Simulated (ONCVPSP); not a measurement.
# Pseudopotential generation for nickel: ONCV, PBEsol

Aim: build the potential from the settings below, then test how well it stands in for the atom: other configurations, scattering, ghost states and the plane-wave cutoff that it needs.

The numbers are computed with ONCVPSP 4.0.1.1 (patched build) (PBEsol, scalar-relativistic, spin-unpolarised reference atom).

### 1 Settings

Typed settings, in words:

```
element                 : nickel (Ni, Z = 28)
type                    : optimised norm-conserving Vanderbilt (ONCV)
frozen core             : [Ar]
valence charge          : 10
reference configuration : 3d8 4s1.5 4p0.5
partial waves           : 4s: rc 2.00 bohr, ncon 3, nbas 8, qcut 3.1 1/bohr, 3 projectors, debl 3.8 Ha; 4p: rc 2.15 bohr, ncon 4, nbas 8, qcut 3.5 1/bohr, 2 projectors, debl 1.2 Ha; 3d: rc 0.80 bohr, ncon 4, nbas 7, qcut 13.8 1/bohr, 2 projectors, debl 0.8 Ha
local potential         : polynomial inside 0.70 bohr (lpopt 5, dvloc0 0 Ha)
core correction         : Teter function, fcfact 5.5, rcfact 1.5
```

The nodes and maxima of the atom's own shells, from an earlier all-electron run, set the scale for the radii.

All-electron outer shells of the reference configuration (PBEsol, scalar-relativistic, ld1.x):

```json
{"shell": "3s", "level (eV)": "-111.81", "outermost node (bohr)": "0.30", "outermost maximum (bohr)": "0.64"}
{"shell": "3p", "level (eV)": "-72.30", "outermost node (bohr)": "0.27", "outermost maximum (bohr)": "0.65"}
{"shell": "3d", "level (eV)": "-9.91", "outermost node (bohr)": "–", "outermost maximum (bohr)": "0.63"}
{"shell": "4s", "level (eV)": "-6.32", "outermost node (bohr)": "0.92", "outermost maximum (bohr)": "2.21"}
{"shell": "4p", "level (eV)": "-1.69", "outermost node (bohr)": "1.00", "outermost maximum (bohr)": "3.06"}
```

### 2 Generation

Ni.dat reads:

```
# ATOM AND REFERENCE CONFIGURATION
# atsym  z   nc   nv     iexc    psfile
  Ni 28.00    5    3  -116133      upf
#
#   n    l    f
    1    0    2.00
    2    0    2.00
    2    1    6.00
    3    0    2.00
    3    1    6.00
    3    2    8.00
    4    0    1.50
    4    1    0.50
#
# PSEUDOPOTENTIAL AND OPTIMIZATION
# lmax
    2
#
#   l,   rc,      ep,       ncon, nbas, qcut
    0    2.00    0.00    3    8    3.10
    1    2.15    0.00    4    8    3.50
    2    0.80    0.00    4    7   13.80
#
# LOCAL POTENTIAL
# lloc, lpopt,  rc(5),   dvloc0
    4    5    0.70    0.00
#
# VANDERBILT-KLEINMAN-BYLANDER PROJECTORs
# l, nproj, debl
    0    3    3.80
    1    2    1.20
    2    2    0.80
#
# MODEL CORE CHARGE
# icmod, fcfact, rcfact
    3    5.50    1.50
#
# LOG DERIVATIVE ANALYSIS
# epsh1, epsh2, depsh
   -2.00    5.00    0.02
#
# OUTPUT GRID
# rlmax, drl
    6.00    0.01
#
# TEST CONFIGURATIONS
# ncnf
    4
# nvcnf
#   n    l    f
    3
    3    2    8.00
    4    0    2.00
    4    1    0.00
#
    3
    3    2    8.00
    4    0    1.00
    4    1    0.00
#
    3
    3    2    8.00
    4    0    0.00
    4    1    0.00
#
    3
    3    2    8.50
    4    0    1.50
    4    1    0.00
#
```

Run with:

```console
$ oncvpsp.x < Ni.dat > Ni.out
```

Output in Ni.out (without the consistency checks and plot data):

```text
ONCVPSP  (Optimized Norm-Conservinng Vanderbilt PSeudopotential)
scalar-relativistic version 4.0.1.1, modified

#   n    l    f        energy (Ha)
    1    0    2.00    -3.0154226E+02
    2    0    2.00    -3.6082112E+01
    2    1    6.00    -3.1058905E+01
    3    0    2.00    -4.1091058E+00
    3    1    6.00    -2.6567827E+00
    3    2    8.00    -3.6433245E-01
    4    0    1.50    -2.3241442E-01
    4    1    0.50    -6.2073005E-02

Reference configufation results
  iterations    35
  all-electron total energy (Ha)   -1.51915222D+03

Begin loop to  construct optimized pseudo wave functions
and semi-local pseudopoentials for all angular momenta

   Wellstate for l =  0  n =  6
     eigenvalue =   3.5676
     asymptotic potential =   4.0676
     half-point radius =  3.2078

   Wellstate for l =  0  n =  8
     eigenvalue =   7.3676
     asymptotic potential =   7.8676
     half-point radius =  3.6185

Calculating optimized projector #   1

 for l=   0

    Fraction of norm inside rc  0.259880
    Optimizing pswf for qcut=   3.09 a_B^-1,  ecut=   4.78 Ha
    Residual kinetic energy error=  9.72D-04 Ha

    Energy error per electron        Cutoff
         Ha          eV             Ha
         0.01000     0.27211        2.83
         0.00100     0.02721        4.95
         0.00010     0.00272       30.01
         0.00001     0.00027       61.70

Calculating optimized projector #   2

 for l=   0

    Fraction of norm inside rc  0.139187
    Optimizing pswf for qcut=   3.09 a_B^-1,  ecut=   4.78 Ha
    Residual kinetic energy error=  2.36D-01 Ha

    Energy error per electron        Cutoff
         Ha          eV             Ha
         0.01000     0.27211       20.60
         0.00100     0.02721       60.38
         0.00010     0.00272       90.53

Calculating optimized projector #   3

 for l=   0

    Fraction of norm inside rc  0.100552
    Optimizing pswf for qcut=   3.09 a_B^-1,  ecut=   4.78 Ha
    Residual kinetic energy error=  6.06D-01 Ha

    Energy error per electron        Cutoff
         Ha          eV             Ha
         0.01000     0.27211       24.92
         0.00100     0.02721       79.75
         0.00010     0.00272      134.59

   Wellstate for l =  1  n =  5
     eigenvalue =   1.1379
     asymptotic potential =   1.6379
     half-point radius =  3.8438

Calculating optimized projector #   1

 for l=   1

    Fraction of norm inside rc  0.108311
    Optimizing pswf for qcut=   3.50 a_B^-1,  ecut=   6.12 Ha
    Residual kinetic energy error=  4.88D-05 Ha

    Energy error per electron        Cutoff
         Ha          eV             Ha
         0.01000     0.27211        0.85
         0.00100     0.02721        2.13
         0.00010     0.00272        5.46
         0.00001     0.00027       11.00

Calculating optimized projector #   2

 for l=   1

    Fraction of norm inside rc  0.267516
    Optimizing pswf for qcut=   3.50 a_B^-1,  ecut=   6.12 Ha
    Residual kinetic energy error=  3.16D-03 Ha

    Energy error per electron        Cutoff
         Ha          eV             Ha
         0.01000     0.27211        4.51
         0.00100     0.02721       30.49
         0.00010     0.00272       56.68
         0.00001     0.00027       66.31

   Wellstate for l =  2  n =  4
     eigenvalue =   0.4357
     asymptotic potential =   0.9357
     half-point radius =  4.9946

Calculating optimized projector #   1

 for l=   2

    Fraction of norm inside rc  0.449942
    Optimizing pswf for qcut=  13.82 a_B^-1,  ecut=  95.51 Ha
    Residual kinetic energy error=  4.98D-03 Ha

    Energy error per electron        Cutoff
         Ha          eV             Ha
         0.01000     0.27211       88.76
         0.00100     0.02721      218.27
         0.00010     0.00272      275.75
         0.00001     0.00027      380.21

Calculating optimized projector #   2

 for l=   2

    Fraction of norm inside rc  0.044087
    Optimizing pswf for qcut=  13.82 a_B^-1,  ecut=  95.51 Ha
    Residual kinetic energy error=  5.76D-04 Ha

    Energy error per electron        Cutoff
         Ha          eV             Ha
         0.01000     0.27211       69.79
         0.00100     0.02721       91.02
         0.00010     0.00272      145.67
         0.00001     0.00027      335.88

Construct Vanderbilt / Kleinmman-Bylander projectors

B matrix Hermiticity error, ll=   0
   1   2   -1.7733E-04
   1   3   -1.4711E-04
   2   3   -2.3179E-04

  Orthonormal projector coefficients  2.0949E+01  6.3670E+00  1.8238E+00

B matrix Hermiticity error, ll=   1
   1   2    3.5803E-05

  Orthonormal projector coefficients  6.5208E+00  9.6196E-01

B matrix Hermiticity error, ll=   2
   1   2    7.2520E-05

  Orthonormal projector coefficients -7.0214E+01 -8.6687E+00

Model core correction analysis
  based on d2Exc/dn_idn_j

d2excae - all-electron derivatives

   -2.679543D-02   -7.075567D-03   -2.781971D-03
   -7.073795D-03   -3.390517D-02   -2.565944D-02
   -2.780571D-03   -2.565029D-02   -3.319859D-02

d2excps - pseudofunction derivatives with no core correction

   -4.749111D-02   -7.828005D-03   -2.867323D-03
   -7.826039D-03   -3.430255D-02   -2.580472D-02
   -2.865932D-03   -2.579621D-02   -3.322886D-02

rms 2nd derivative error    6.909408E-03

rmatch, rhocmatch    1.0387    4.9315

Teter function model core charge with specified parameters

d2excps - pseudofunction derivatives with core correction

   -3.169931D-02   -6.573068D-03   -2.596520D-03
   -6.571795D-03   -3.336800D-02   -2.555402D-02
   -2.595168D-03   -2.554375D-02   -3.315874D-02

rms 2nd derivative error    1.664461E-03

Pseudoatom total energy  -38.862092

Diagnostic tests using Vanderbilt-Kleinman-Bylander pseudopotentials
  1 or more projectors used as specified by nproj input data

   l    rcore       rmatch      e in        delta e   norm test  slope test

   0   2.0057948   2.0666950  -0.2324144   0.0000384   1.0000893   0.9988534
   0   2.0057948   2.0666950   3.5675856   0.0007625   0.9999690   0.9999690
   0   2.0057948   2.0666950   7.3675856   0.0015014   1.0005613   1.0005613

   1   2.1550744   2.2205071  -0.0620730   0.0000006   1.0000165   1.0000129
   1   2.1550744   2.2205071   1.1379270   0.0000035   1.0000985   1.0000985

   2   0.8031477   0.8275330  -0.3643324   0.0000288   1.0001505   1.0001193
   2   0.8031477   0.8275330   0.4356676   0.0000045   1.0003415   1.0003415

 Testing for bound ghosts
   n   l    E NL Schr. Eq   E Basis Diag.   E Cutoff

       0                       -1.358751     86.14  WARNING - GHOST(-)
   1   0       -0.232376       -0.222920     86.14

       1                       -0.784901     64.57  WARNING - GHOST(-)
   2   1       -0.062072       -0.030636     64.57

   3   2       -0.364304       -0.301089    398.97

 Testing for highly-localized positive-energy ghosts
       l    <radius>/rc     E Basis Diag.   E Cutoff

Test configuration 0

   n   l     f        eae           eps        diff
   1   0  2.0000 -301.54225728
   2   0  2.0000  -36.08211239
   2   1  6.0000  -31.05890544
   3   0  2.0000   -4.10910577
   3   1  6.0000   -2.65678266
   3   2  8.0000   -0.36433245   -0.36430362    2.88D-05
   4   0  1.5000   -0.23241442   -0.23237607    3.84D-05
   4   1  0.5000   -0.06207301   -0.06207241    5.95D-07

    Total energies and differences
      AE_ref= -1.51915222D+03  AE_tst= -1.51915222D+03  dif=  0.00D+00
      PS_ref= -3.88620924D+01  PS_tst= -3.88620924D+01  dif=  1.63D-13
      PSP excitation error= -1.63D-13

Test configuration 1

   n   l     f        eae           eps        diff
   1   0  2.0000 -301.50409289
   2   0  2.0000  -36.04595739
   2   1  6.0000  -31.02262425
   3   0  2.0000   -4.07099776
   3   1  6.0000   -2.61856205
   3   2  8.0000   -0.32709799   -0.32723459   -1.37D-04
   4   0  2.0000   -0.20809704   -0.20790791    1.89D-04

    Total energies and differences
      AE_ref= -1.51915222D+03  AE_tst= -1.51923584D+03  dif= -8.36D-02
      PS_ref= -3.88620924D+01  PS_tst= -3.89456665D+01  dif= -8.36D-02
      PSP excitation error= -5.01D-05

Test configuration 2

   n   l     f        eae           eps        diff
   1   0  2.0000 -301.84076310
   2   0  2.0000  -36.37529413
   2   1  6.0000  -31.35257772
   3   0  2.0000   -4.40592003
   3   1  6.0000   -2.95400625
   3   2  8.0000   -0.65982914   -0.65843198    1.40D-03
   4   0  1.0000   -0.48425497   -0.48504239   -7.87D-04

    Total energies and differences
      AE_ref= -1.51915222D+03  AE_tst= -1.51889271D+03  dif=  2.60D-01
      PS_ref= -3.88620924D+01  PS_tst= -3.86023446D+01  dif=  2.60D-01
      PSP excitation error= -2.37D-04

Test configuration 3

   n   l     f        eae           eps        diff
   1   0  2.0000 -302.23184236
   2   0  2.0000  -36.75496809
   2   1  6.0000  -31.73320281
   3   0  2.0000   -4.79274460
   3   1  6.0000   -3.34120912
   3   2  8.0000   -1.04147512   -1.04031388    1.16D-03

    Total energies and differences
      AE_ref= -1.51915222D+03  AE_tst= -1.51825836D+03  dif=  8.94D-01
      PS_ref= -3.88620924D+01  PS_tst= -3.79652675D+01  dif=  8.97D-01
      PSP excitation error= -2.97D-03

Test configuration 4

   n   l     f        eae           eps        diff
   1   0  2.0000 -301.40471261
   2   0  2.0000  -35.93480983
   2   1  6.0000  -30.91262487
   3   0  2.0000   -3.97115707
   3   1  6.0000   -2.52138659
   3   2  8.5000   -0.24294996   -0.23979012    3.16D-03
   4   0  1.5000   -0.18565443   -0.18649934   -8.45D-04

    Total energies and differences
      AE_ref= -1.51915222D+03  AE_tst= -1.51927949D+03  dif= -1.27D-01
      PS_ref= -3.88620924D+01  PS_tst= -3.89882649D+01  dif= -1.26D-01
      PSP excitation error= -1.10D-03
```

Run time: 6.7 s. Hardware: 1 thread of Intel Xeon Platinum 8259CL at 2.50GHz, shared host.

Partial waves on a coarse radial grid (AE all-electron, PS pseudo):

| r (bohr) | 3d AE | 3d PS | 4s AE | 4s PS |
| --- | --- | --- | --- | --- |
| 0.108 | 0.1117 | 0.0399 | 0.1075 | 0.0123 |
| 0.215 | 0.4051 | 0.2493 | 0.1349 | 0.0266 |
| 0.322 | 0.6847 | 0.5956 | -0.0570 | 0.0445 |
| 0.430 | 0.8719 | 0.9063 | -0.2206 | 0.0666 |
| 0.538 | 0.9628 | 1.0269 | -0.2814 | 0.0928 |
| 0.645 | 0.9822 | 1.0014 | -0.2543 | 0.1231 |
| 0.752 | 0.9572 | 0.9574 | -0.1724 | 0.1583 |
| 0.860 | 0.9072 | 0.9071 | -0.0629 | 0.1992 |
| 0.968 | 0.8452 | 0.8451 | 0.0542 | 0.2450 |
| 1.075 | 0.7798 | 0.7797 | 0.1663 | 0.2936 |
| 1.182 | 0.7147 | 0.7146 | 0.2684 | 0.3437 |
| 1.290 | 0.6517 | 0.6516 | 0.3584 | 0.3941 |
| 1.398 | 0.5928 | 0.5927 | 0.4346 | 0.4435 |
| 1.505 | 0.5388 | 0.5387 | 0.4967 | 0.4912 |
| 1.612 | 0.4893 | 0.4892 | 0.5465 | 0.5367 |
| 1.720 | 0.4438 | 0.4437 | 0.5855 | 0.5781 |
| 1.828 | 0.4025 | 0.4025 | 0.6143 | 0.6114 |
| 1.935 | 0.3654 | 0.3654 | 0.6341 | 0.6338 |
| 2.042 | 0.3319 | 0.3318 | 0.6465 | 0.6464 |
| 2.150 | 0.3012 | 0.3012 | 0.6524 | 0.6523 |
| 2.258 | 0.2734 | 0.2734 | 0.6528 | 0.6527 |
| 2.365 | 0.2485 | 0.2485 | 0.6485 | 0.6484 |
| 2.472 | 0.2260 | 0.2259 | 0.6403 | 0.6403 |
| 2.580 | 0.2053 | 0.2053 | 0.6288 | 0.6288 |
| 2.688 | 0.1866 | 0.1866 | 0.6147 | 0.6147 |
| 2.795 | 0.1698 | 0.1697 | 0.5986 | 0.5986 |

Densities times 4π (e/bohr³); a dash where the program caps the true core:

| r (bohr) | pseudo valence | true core | model core |
| --- | --- | --- | --- |
| 0.108 | 1.108 | – | 26.71 |
| 0.322 | 27.39 | 148 | 23.68 |
| 0.538 | 29.2 | 40.85 | 18.52 |
| 0.752 | 13.04 | 19.98 | 12.76 |
| 0.968 | 6.202 | 7.128 | 7.606 |
| 1.182 | 3.062 | 2.292 | 3.897 |
| 1.398 | 1.604 | 0.7042 | 1.65 |
| 1.612 | 0.9207 | 0.2174 | 0.5601 |
| 1.828 | 0.5752 | 0.06679 | 0.1363 |
| 2.042 | 0.3821 | 0.02097 | 0.01944 |
| 2.258 | 0.2627 | 0.006598 | 0.0004907 |
| 2.472 | 0.1862 | 0.002121 | 0.0003858 |
| 2.688 | 0.134 | 0.0006821 | 0.000485 |

### 3 The configuration tests of the same run

Excitation and ionisation energies from 3d8 4s1.5 4p0.5, with the error of the potential.

| valence configuration | charge | ΔE all-electron (eV) | error AE − PS (meV) |
| --- | --- | --- | --- |
| 3d8 4s2 4p0 | 0 | -2.276 | -1.4 |
| 3d8 4s1 4p0 | +1 | 7.062 | -6.4 |
| 3d8 4s0 4p0 | +2 | 24.323 | -81 |
| 3d8.5 4s1.5 4p0 | 0 | -3.463 | -30 |

### 4 Does it scatter like the atom?

Taken from the files of the generation run. The phase is arctan(r·R′/R) of the radial function R, unwrapped, with energies in Ha. A pole is an energy at which the radial function vanishes at the test radius. The pseudo phase is shifted by a multiple of π to meet the all-electron one at the reference energy. Levels narrower than the energy grid can be missing from the poles. The last column is the largest difference on the grid between −0.5 and +0.5 Ha.

```tsv
channel	radius (bohr)	reference (Ha)	poles AE	poles PS	window around the reference with phases within 0.05 rad (Ha)	largest difference near zero (rad)
s	2.03	-0.23	1.82	-1.36, 1.82	above -1.3	0.000
p	2.18	-0.06	1.96	-0.78, 1.96	-0.7 to 3.3	0.001
d	0.81	-0.36	4.52	4.52	the whole range	0.000
```

Phases (rad) along the scan:

| E (Ha) | p AE | p PS | d AE | d PS |
| --- | --- | --- | --- | --- |
| -1.98 | 1.265 | 4.391 | -0.302 | -0.302 |
| -1.62 | 1.210 | 4.340 | -0.479 | -0.479 |
| -1.26 | 1.131 | 4.263 | -0.640 | -0.640 |
| -0.90 | 1.000 | 4.121 | -0.782 | -0.782 |
| -0.54 | 0.737 | 0.740 | -0.904 | -0.904 |
| -0.18 | 0.136 | 0.136 | -1.007 | -1.007 |
| 0.18 | -0.693 | -0.693 | -1.093 | -1.093 |
| 0.54 | -1.132 | -1.132 | -1.167 | -1.167 |
| 0.90 | -1.331 | -1.331 | -1.229 | -1.229 |
| 1.26 | -1.442 | -1.442 | -1.283 | -1.283 |
| 1.62 | -1.516 | -1.516 | -1.330 | -1.330 |
| 1.98 | -1.573 | -1.574 | -1.371 | -1.371 |
| 2.34 | -1.625 | -1.628 | -1.408 | -1.408 |
| 2.70 | -1.678 | -1.687 | -1.440 | -1.440 |
| 3.06 | -1.744 | -1.768 | -1.470 | -1.470 |
| 3.42 | -1.841 | -1.918 | -1.498 | -1.498 |
| 3.78 | -2.027 | -2.390 | -1.523 | -1.523 |
| 4.14 | -2.542 | -3.832 | -1.547 | -1.547 |
| 4.50 | -3.684 | -4.366 | -1.569 | -1.569 |
| 4.86 | -4.233 | -4.524 | -1.591 | -1.591 |

### 5 Convergence and ghost test

From the same output: the cutoffs (Ha) at which the residual kinetic energy of the hardest occupied pseudo-wave falls to 1 and 0.1 mHa per electron are 218 Ha and 276 Ha.

The program's own ghost test: GHOST(-) flagged for s at -37.0 eV, p at -21.4 eV; no localised positive-energy state flagged.

Cutoff (Ha) at which the first wave of each channel reaches a given error (Ha per electron):

| error | s | p | d |
| --- | --- | --- | --- |
| 1.0e-02 | 2.8 | 0.8 | 88.8 |
| 3.2e-03 | 3.8 | 1.3 | 103.7 |
| 1.0e-03 | 4.9 | 2.1 | 218.3 |
| 3.2e-04 | 9.6 | 4.5 | 254.4 |
| 1.0e-04 | 30.0 | 5.5 | 275.7 |
| 3.2e-05 | 46.1 | 6.9 | 299.6 |
| 1.0e-05 | 61.7 | 11.0 | 380.2 |

### 6 Summary of results

| quantity | value |
| --- | --- |
| cutoffs for 1 and 0.1 mHa per electron, occupied waves | 218 Ha and 276 Ha |
| bound ghosts | s at -36.97 eV, p at -21.36 eV |
| GHOST(+) flags | none at low energy |
| largest test error (AE − PS) | -81 meV, for 3d8 4s0 4p0 |
| largest phase difference near zero energy, channels read | 0.001 rad |
| rms error of d²Exc/dn², without and with the model core | 6.91 and 1.66 mHa |

What this shows: A bound ghost (s, p) makes it unfit for use: electrons can fall into a state that the atom doesn't have. By total energies transferability is fair: the largest error is 81 meV on 24.3 eV, for 3d8 4s0 4p0. The potential is very hard: the looser tolerance needs 218 Ha. At the looser tolerance the 3d wave is the slowest; 4s needs 5 Ha. Near zero energy the phases of the channels with partial waves agree within 0.001 rad. The pseudo curves have poles with no partner nearby in the atom's: s at -1.36 Ha, p at -0.78 Ha.
